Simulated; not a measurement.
# Hf4N: a closer look at a trial structure

This session takes a relaxed cell of Hf4N and sets out to see whether it has a gap, which orbitals make up the states near it and how charge is shared, tighten the relaxation and test it by its phonons.

Program: an electronic-structure code. Level of theory: DFT PBE, scalar-relativistic, plane waves, PAW. These are calculated values, not measurements.

1 further run of the same task is left out (it didn't finish).

## 1. The structure to begin with

Symmetry: I4/mmm, No. 139, tetragonal system. Conventional cell: a = 4.493 Å, b = 4.493 Å, c = 9.199 Å, α = 90.00°, β = 90.00°, γ = 90.00°. Around Hf (site symmetry mmm) lie 2 N at 2.25 Å. Hf (site symmetry 4mm) is surrounded by 1 N at 2.22 Å. N (site symmetry 4/mmm) has 6 Hf at 2.22 to 2.25 Å as nearest neighbours.

As a file:

```cif
data_structure
_symmetry_space_group_name_H-M 'I4/mmm'
_symmetry_Int_Tables_number 139
_cell_length_a 4.4935
_cell_length_b 4.4935
_cell_length_c 9.1993
_cell_angle_alpha 90.000
_cell_angle_beta 90.000
_cell_angle_gamma 90.000
_cell_volume 185.75
loop_
_atom_site_label
_atom_site_type_symbol
_atom_site_symmetry_multiplicity
_atom_site_Wyckoff_symbol
_atom_site_fract_x
_atom_site_fract_y
_atom_site_fract_z
_atom_site_occupancy
Hf1 Hf 4 c 0.50000 0.00000 0.00000 1
Hf2 Hf 4 e 0.00000 0.00000 0.24132 1
N1 N 2 a 0.00000 0.00000 0.00000 1
```

It is the end of an earlier relaxation with the same method, from a generated guess; it is a trial structure. At a tolerance of 0.05 Å it has space group I4/mmm (No. 139); it has 18.57 Å³/atom, an uncorrected energy of -0.70 eV/atom over the elements.

## 2. Bands, states and charges

input.yaml

```yaml
crystal:
  lattice:
    - [-2.246737414, 2.246737414, 4.599631]
    - [2.246737414, -2.246737414, 4.599631]
    - [2.246737414, 2.246737414, -4.599631]
  atoms:
    - { symbol: Hf, position: [0.0, 0.5, 0.5] }
    - { symbol: Hf, position: [0.5, 0.0, 0.5] }
    - { symbol: Hf, position: [0.241315245, 0.241315245, 0.0] }
    - { symbol: Hf, position: [0.758684755, 0.758684755, 0.0] }
    - { symbol: "N", position: [0.0, 0.0, 0.0] }
basis:
  ecutwfc: 420
kpoints:
  mp_grid: { grid: [12, 12, 12] }
  band_path:
    path:
      - [[0.0, 0.0, 0.0], [0.0, 0.0, 0.5], [0.25, 0.25, 0.25], [0.0, 0.5, 0.0], [0.0, 0.0, 0.0], [0.5, 0.5, -0.5], [0.30964838, 0.69035162, -0.30964838]]
      - [[-0.30964838, 0.30964838, 0.30964838], [0.0, 0.0, 0.0]]
      - [[0.0, 0.0, 0.5], [-0.11929676, 0.11929676, 0.5]]
      - [[0.5, 0.5, -0.11929676], [0.5, 0.5, -0.5]]
    npoints: 14
hamiltonian:
  xc: pbe
scf:
  occupations: { method: gaussian, width: 0.1 }
  n_extra_bands: 12
output:
  forces: true
  stress: true
  eigenvalues: true
  populations: true
  dos: { projected: true, de: 0.02, nscf_kmesh: { grid: [15, 15, 15] } }
  bader: true
  write_density: true
  write_potential: true
  elf: true
  volumetric_format: npy
```

Run with:

```sh
$ dft run input.yaml --threads 1 --pin off --max-ram 2560MiB --backend cpu --events-out ev --progress --plain --runs-dir out
```

What it wrote:

```text
Warning: RAYON_NUM_THREADS=1 ignored (pool sized by the plan → 1); use --threads N
scf.n_extra_bands = 12 over 55 filled bands (N_el = 109.0): the run solves 67 bands
Engine: dft, x86_64-unknown-linux-gnu
Pseudopotentials: kind: paw
Pseudopotential: Hf, paw, valence charge 26, recommended cutoff 420 eV (normal), Hf.paw
Pseudopotential: N, paw, valence charge 5, recommended cutoff 420 eV (normal), N.paw
Functional definition: PBE
  parameter kappa = 0.804
  parameter beta = 0.06672455060314922
  exchange = pbe_x(kappa = kappa, mu = beta*pi^2/3)
  correlation = pbe_c(beta = beta)
Crystal: 5 atoms, lattice volume = 92.873 Å³
Basis set: ecut = 420 eV, 1831 PW (Γ), exchange–correlation on 80×80×80 points (8 copies of the dense FFT grid, shifted against one another)
Bands: 67, of which v1, the nominal top of the filled ones, is band 55 counted from 1 (54 counted from 0)
Symmetry: 16 space group operations
Space group: I4/mmm (ITA 139), of the structure as read, at distance tolerance 4.5e-5 Å
k-points: 163 of 1728
Non-local potential: Hf, projectors of the file, l = 0: 3, l = 1: 2, l = 2: 2, l = 3: 3
Non-local potential: N, projectors of the file, l = 0: 2, l = 1: 2, l = 2: 1
PAW form: soft (Blöchl's): semilocal exchange-correlation on the pseudo side does not see the compensation charge
PAW one-centre angular grid: Hf, 590 points (default); XC on 64 Gauss nodes
PAW one-centre angular grid: N, 110 points (default); XC on 64 Gauss nodes
Initial density: superposition of atomic densities (neutral atoms: chi_scale 0, normalization atom), corrected by the library's trained network
Initial wavefunctions: pseudopotential atomic-orbital guess
Functional: x = pbe(κ = 0.804, μ = 0.2195149727645171), c = pbe(β = 0.06672455060314922)
SCF iter   1: F=—  HF=-63272.991013 eV  |F-HF|=—  |Δ(HF+E_count)|=         —  Δρ=7.57e-3  dr2=9.40e-2  ethr=1.77e-3  ⟨swp⟩=4.6  Hψ=31781  notcnv=0  defer=146
preconditioner: auto → Kerker (q_TF=auto, 2.802 Å⁻¹)  [metal: Δε(μ)=0.003 eV  Ē_g=17.758 eV  σ=0.100 eV  W_gap=0.01  n_scr=36 (ndim 8)  ℏωp=38.7 eV  f_vac=0.000  D(μ)=3.92/eV (n_scr^D=32)]
SCF iter   2: F=—  HF=-63272.977233 eV  |F-HF|=—  |Δ(HF+E_count)|=   1.38e-2  Δρ=3.62e-3  dr2=2.01e-2  ethr=8.62e-5  ⟨swp⟩=2.0  Hψ=13711  notcnv=0  defer=200
SCF iter   3: F=—  HF=-63272.973988 eV  |F-HF|=—  |Δ(HF+E_count)|=   3.24e-3  Δρ=1.50e-3  dr2=4.07e-3  ethr=1.85e-5  ⟨swp⟩=2.4  Hψ=13490  notcnv=0  defer=200
SCF iter   4: F=—  HF=-63272.973244 eV  |F-HF|=—  |Δ(HF+E_count)|=   7.44e-4  Δρ=6.94e-4  dr2=8.87e-4  ethr=3.73e-6  ⟨swp⟩=2.0  Hψ=16336  notcnv=0  defer=200
SCF iter   5: F=—  HF=-63272.972951 eV  |F-HF|=—  |Δ(HF+E_count)|=   2.92e-4  Δρ=3.18e-4  dr2=1.63e-4  ethr=8.13e-7  ⟨swp⟩=2.0  Hψ=16154  notcnv=0  defer=200
SCF iter   6: F=—  HF=-63272.972896 eV  |F-HF|=—  |Δ(HF+E_count)|=   5.52e-5  Δρ=8.45e-5  dr2=8.37e-6  ethr=1.50e-7  ⟨swp⟩=2.0  Hψ=16166  notcnv=0  defer=200
SCF iter   7: F=—  HF=-63272.972909 eV  |F-HF|=—  |Δ(HF+E_count)|=   1.32e-5  Δρ=2.95e-5  dr2=9.06e-7  ethr=7.67e-9  ⟨swp⟩=2.0  Hψ=18946  notcnv=0  defer=200
SCF iter   8: F=—  HF=-63272.972909 eV  |F-HF|=—  |Δ(HF+E_count)|=   3.24e-7  Δρ=1.85e-5  dr2=2.45e-7  ethr=8.31e-10  ⟨swp⟩=2.6  Hψ=19927  notcnv=0  defer=200
SCF iter   9: F=-63272.972909 eV  HF=-63272.972909 eV  |F-HF|=4.47e-8  |Δ(HF+E_count)|=   4.97e-7  Δρ=6.36e-6  dr2=3.77e-8  ethr=9.17e-11  ⟨swp⟩=15.1  Hψ=105550  notcnv=0
SCF 1 converged in 9 iterations: F = -63272.972909 eV  dr2 = 3.77e-8
NSCF: frozen V_eff on 130 k-points
NSCF: frozen V_eff on 288 k-points
SCF converged after 9 iterations
Free energy (F): -63272.972909 eV
Harris-Foulkes:  -63272.972909 eV  (|F-HF|=4.47e-8)
Internal energy: -63272.953774 eV  (E = F + TS)
E sigma→0 (E₀):  -63272.963342 eV
Entropy (-TS):   -0.019134 eV (-3.827 meV/atom)
Fermi energy:    19.773377 eV
--- Per-component energies (eV) ---
  E_band       = 201.985587
  E_kinetic    = 1825.609074
  E_local      = -20447.915698  (includes V_loc(G=0)·N_el)
  E_nonlocal   = -4931.787762
  E_hartree    = 9612.726923
  E_xc         = -1260.565522
  E_vxc        = -1141.614161  (∫ρ·V_xc dr)
  E_paw        = -27837.371264  (= ΣΔE_a)
  E_vpaw       = 5672.238194  (= ΣTr[D̂ρ^β])
  E_aug_tail   = 0.000091  (compensation charges beyond the density's cutoff)
  E_ewald      = -20233.649617
  E_smearing   = -0.019134  (= −TS)
  E_closure    = 0.000000  (closes the sum)
  Σ components = -63272.972909   (vs F -63272.972909, Δ=0.00e0)
--- Forces (eV/Å), atoms counted from 1 ---
  atom   1  Hf     0.00000000     0.00000000     0.00000000
  atom   2  Hf     0.00000000     0.00000000     0.00000000
  atom   3  Hf    -0.00000000     0.00000000    -0.00245216
  atom   4  Hf    -0.00000000     0.00000000     0.00245216
  atom   5  N     -0.00000000     0.00000000    -0.00000000
  max |Σ_I F_I| component: 5.20e-18 eV/Å
--- Stress (GPa, compression-positive) ---
        0.005988       0.000000       0.000000
        0.000000       0.005988       0.000000
        0.000000       0.000000      -0.029724
  P = ⅓ Tr σ = -0.0059 GPa (-0.059 kbar)
--- Band table (eV; the first three rows and the last of 163) ---
  k-point 0: bands = ["-41.9622", "-41.9119", "-41.8181", "-41.7891", "-10.9654", "-10.8626", "-10.8626", "-10.6665", "-10.6665", "-10.5746", "-10.5302", "-10.5302", "-10.5169", "-10.2606", "-10.2309", "-10.2309", "4.1923", "8.0637", "8.0697", "8.0697", "8.0831", "8.0887", "8.0956", "8.0956", "8.1034", "8.1034", "8.1071", "8.1371", "8.1440", "8.1440", "8.1440", "8.2064", "8.2064", "8.2073", "8.2101", "8.2101", "8.2143", "8.2263", "8.2263", "8.2264", "8.2381", "8.2520", "8.2520", "8.2531", "8.2647", "13.7497", "15.3634", "16.1062", "16.1062", "17.2561", "17.6825", "18.1300", "19.2710", "19.2710", "20.9359", "21.1409", "21.1409", "21.3212", "21.3212", "21.6626", "22.0496", "23.4349", "23.7050", "25.7755", "25.9571", "26.3623", "26.3623"]
  k-point 1: bands = ["-41.9603", "-41.9133", "-41.8174", "-41.7904", "-10.9518", "-10.8929", "-10.8336", "-10.7114", "-10.6402", "-10.5611", "-10.5353", "-10.5235", "-10.4926", "-10.2697", "-10.2644", "-10.2319", "4.2700", "8.0645", "8.0693", "8.0709", "8.0824", "8.0904", "8.0960", "8.0978", "8.1029", "8.1055", "8.1088", "8.1353", "8.1434", "8.1436", "8.1448", "8.2052", "8.2084", "8.2086", "8.2089", "8.2119", "8.2146", "8.2263", "8.2264", "8.2283", "8.2369", "8.2479", "8.2517", "8.2527", "8.2656", "13.8784", "15.2587", "15.8580", "15.9502", "17.3936", "17.8303", "18.2348", "19.2081", "19.3738", "20.7862", "20.9561", "20.9926", "21.2159", "21.4056", "21.5487", "22.4706", "23.5259", "23.8776", "25.4888", "25.9513", "26.1305", "26.1746"]
  k-point 2: bands = ["-41.9549", "-41.9170", "-41.8155", "-41.7938", "-10.9644", "-10.9117", "-10.7832", "-10.7537", "-10.6325", "-10.5682", "-10.5047", "-10.4790", "-10.4523", "-10.3521", "-10.2968", "-10.2354", "4.4854", "8.0664", "8.0681", "8.0739", "8.0803", "8.0936", "8.0951", "8.1030", "8.1042", "8.1128", "8.1136", "8.1301", "8.1425", "8.1458", "8.1471", "8.2016", "8.2044", "8.2119", "8.2147", "8.2153", "8.2165", "8.2266", "8.2282", "8.2322", "8.2337", "8.2394", "8.2496", "8.2507", "8.2684", "14.2096", "14.9891", "15.2416", "15.5971", "17.7651", "18.2030", "18.5372", "18.9572", "19.6685", "20.0410", "20.5404", "21.0887", "21.2374", "21.4382", "21.7667", "22.6921", "23.7690", "24.0097", "24.9025", "24.9849", "25.9250", "26.0195"]
  k-point 162: bands = ["-41.9535", "-41.9120", "-41.8274", "-41.7887", "-10.9872", "-10.9872", "-10.6877", "-10.6078", "-10.5671", "-10.5331", "-10.5331", "-10.4733", "-10.4591", "-10.4591", "-10.3062", "-10.3062", "4.2725", "8.0634", "8.0709", "8.0709", "8.0862", "8.0966", "8.0973", "8.0973", "8.1061", "8.1061", "8.1136", "8.1371", "8.1456", "8.1456", "8.1522", "8.2069", "8.2069", "8.2071", "8.2071", "8.2131", "8.2147", "8.2261", "8.2261", "8.2276", "8.2322", "8.2407", "8.2472", "8.2472", "8.2534", "14.1845", "15.7765", "16.4562", "16.4562", "16.4966", "16.7649", "17.6456", "17.6456", "18.7744", "19.2144", "20.7427", "22.6342", "22.6342", "22.7821", "22.7821", "24.0824", "24.2370", "24.8792", "24.8792", "24.8933", "25.3200", "25.7346"]
--- Löwdin populations: 5 sites ---
  site symbol       q [e]
     0     Hf     25.7128
     1     Hf     25.7128
     2     Hf     25.8015
     3     Hf     25.8015
     4      N      5.6302
  spilling = 0.003132 (of n_electrons = 109.000000)
--- Bader charges: 5 sites ---
  site symbol  charge [e]  shift [e]
     0     Hf      0.6703     0.0009
     1     Hf      0.6703     0.0009
     2     Hf      0.3546     0.0006
     3     Hf      0.3546     0.0006
     4      N     -2.0498     0.0030
  estimated error of the sums over rays = 9.0e-4 e
```

Run time: 2.8 min. Hardware: 1 thread of Intel Xeon Platinum 8488C (Sapphire Rapids), shared host; peak memory 1.3 GiB.

Site by site:

```tsv
atom	Löwdin electrons	Bader charge (e)	Bader volume (Å³)
Hf1	25.71	+0.67	19.4
Hf2	25.71	+0.67	19.4
Hf3	25.80	+0.35	21.1
Hf4	25.80	+0.35	21.1
N5	5.63	-2.05	11.9
```

The Löwdin counts miss 0.34 of the 109 electrons, which the atomic orbitals do not span, so they are no charges.

bands.tsv at the labelled points (eV, zero at the Fermi level; the bands nearest the Fermi level):

```tsv
point	band 51	band 52	band 53	band 54	band 55	band 56	band 57	band 58
Γ	-2.09	-1.64	-0.50	-0.50	1.16	1.37	1.37	1.55
X	-1.72	-1.33	-0.46	0.16	0.30	0.49	0.60	1.34
P	-1.57	-1.57	-0.03	0.00	0.00	0.70	0.99	0.99
N	-1.30	-1.23	-0.67	-0.47	-0.41	0.57	0.79	1.73
Γ	-2.09	-1.64	-0.50	-0.50	1.16	1.37	1.37	1.55
M	-3.01	-2.13	-2.13	-1.00	-0.56	0.97	2.86	2.86
S	-2.50	-1.31	-0.99	-0.33	-0.20	0.00	1.61	1.64
S0	-2.50	-1.31	-0.99	-0.33	-0.20	0.00	1.61	1.64
Γ	-2.09	-1.64	-0.50	-0.50	1.16	1.37	1.37	1.55
X	-1.72	-1.33	-0.46	0.16	0.30	0.49	0.60	1.34
R	-1.83	-1.44	-0.74	-0.32	0.33	0.39	0.67	1.32
G	-1.83	-1.44	-0.74	-0.32	0.33	0.39	0.67	1.32
M	-3.01	-2.13	-2.13	-1.00	-0.56	0.97	2.86	2.86
```

Counts of states by energy window (eV from the Fermi level), total and by projection:

```
from  to  total  Hf 6s  Hf 5d  N 2p
  -6  -5   3.17   0.69   0.83  1.49
  -5  -4   1.74   0.19   0.47  0.99
  -4  -3   1.72   0.45   0.59  0.60
  -3  -2   2.50   0.60   1.62  0.19
  -2  -1   4.38   0.34   3.72  0.18
  -1   0   4.60   0.16   4.06  0.11
   0   1   3.58   0.22   3.07  0.07
   1   2   4.41   0.20   3.91  0.11
   2   3   3.44   0.09   3.05  0.14
   3   4   3.03   0.08   2.70  0.10
   4   5   4.14   0.12   3.66  0.17
```

The solved bands begin to run out at 5.4 eV, so nothing above is shown.

Below -6 eV lie 91 or so more states.

Axes a, b and c in the maps are those of this run's conventional cell (a, b, c = 4.493, 4.493, 9.199 Å).

Density in a lattice plane of the grid's cell (edges 4.49 and 9.20 Å, at 0.000 of the third edge), which holds Hf and N.

Ten even steps from '0' (0.13 e/Å³) to '9' (35.50 e/Å³):
```
000002420000
000000000000
000000000000
520000000002
950000000005
210000000001
000000000000
000000000000
000002420000
000015951000
000002420000
000000000000
000000000000
210000000001
950000000005
520000000002
000000000000
000000000000
000002420000
000015951000
```
Columns run along the first of these edges and rows up along the second, over one cell in 12 and 20 even steps from the bottom left corner. Atoms in the plane (fractional): Hf at (0.50, 0.00), Hf at (0.50, 0.50), Hf at (0.00, 0.24), Hf at (0.00, 0.76), N at (0.00, 0.00).

ELF in the same plane.

Ten even steps from ' ' (0.01) to '@' (0.84):
```
##@@##::==@@@@@@==::##@@
++==--....--==--....--==
==--....::::::::::....--
@@@@++..--++**++--..++@@
@@@@**..::**##**::..**@@
@@%%==..==******==..==%%
::::..--==::::::==--..::
::::----::--==--::----::
****==..++@@@@@@++..==**
##**--..##@@%%@@##..--**
****==..++@@@@@@++..==**
::::----::--==--::----::
::::..--==::::::==--..::
@@%%==..==******==..==%%
@@@@**..::**##**::..**@@
@@@@++..--++**++--..++@@
==--....::::::::::....--
++==--....--==--....--==
##@@##::==@@@@@@==::##@@
  **%%::##@@%%@@##::%%**
```
Columns run along the first of these edges and rows up along the second, over one cell in 12 and 20 even steps from the bottom left corner. Atoms in the plane (fractional): Hf at (0.50, 0.00), Hf at (0.50, 0.50), Hf at (0.00, 0.24), Hf at (0.00, 0.76), N at (0.00, 0.00).

Both are smooth fields of the valence electrons: close to the nuclei they are not physical.

Maxima of ELF outside the ion cores: 0.82 in the shell around N, 0.7 Å from N; 0.66 between the atoms, 2.2 Å from Hf.

## 3. Changed: ecutrho_ratio 9, xc_grid 2

input.yaml

```yaml
crystal:
  lattice:
    - [-2.246737414, 2.246737414, 4.599631]
    - [2.246737414, -2.246737414, 4.599631]
    - [2.246737414, 2.246737414, -4.599631]
  atoms:
    - { symbol: Hf, position: [0.0, 0.5, 0.5] }
    - { symbol: Hf, position: [0.5, 0.0, 0.5] }
    - { symbol: Hf, position: [0.241315245, 0.241315245, 0.0] }
    - { symbol: Hf, position: [0.758684755, 0.758684755, 0.0] }
    - { symbol: "N", position: [0.0, 0.0, 0.0] }
basis:
  ecutwfc: 420
  ecutrho_ratio: 9
  xc_grid: 2
kpoints:
  mp_grid: { grid: [12, 12, 12] }
hamiltonian:
  xc: pbe
scf:
  occupations: { method: gaussian, width: 0.1 }
output:
  forces: true
  eigenvalues: true
  stress: true
```

Run with:

```sh
$ dft run input.yaml --threads 1 --pin off --max-ram 2560MiB --backend cpu --events-out ev --progress --plain --runs-dir out
```

What it wrote, cut to the lines that bear on the results:

```text
Warning: RAYON_NUM_THREADS=1 ignored (pool sized by the plan → 1); use --threads N
[...]
[... 4 set-up lines as earlier in the session ...]
[...]
Crystal: 5 atoms, lattice volume = 92.873 Å³
[...]
  atom   2  Hf     0.00000000     0.00000000     0.00000000
  atom   3  Hf     0.00000000    -0.00000000    -0.00244951
  atom   4  Hf     0.00000000    -0.00000000     0.00244951
  atom   5  N     -0.00000000     0.00000000    -0.00000000
[...]
--- Stress (GPa, compression-positive) ---
        0.006021      -0.000000       0.000000
       -0.000000       0.006021       0.000000
       -0.000000      -0.000000      -0.029697
  P = ⅓ Tr σ = -0.0059 GPa (-0.059 kbar)
--- Band table (eV; the first three rows and the last of 163) ---
[...]
```

Run time: 45 s. Hardware: 1 thread of Intel Xeon Platinum 8488C (Sapphire Rapids), shared host; peak memory 1 GiB.

```tsv
run	ending	energy change	pressure (GPa)	gap (eV)	force (eV/Å)	cycles	time
step 2	converged	0	0.0	0.00	0.00	9	2.8 min
variant	converged	0.0 meV/atom	0.0	0.00	0.00	9	45 s
```

Changing the numerical grids hardly moves the energy: 0.0 meV/atom.

(Part 1 of 3 ends here.)
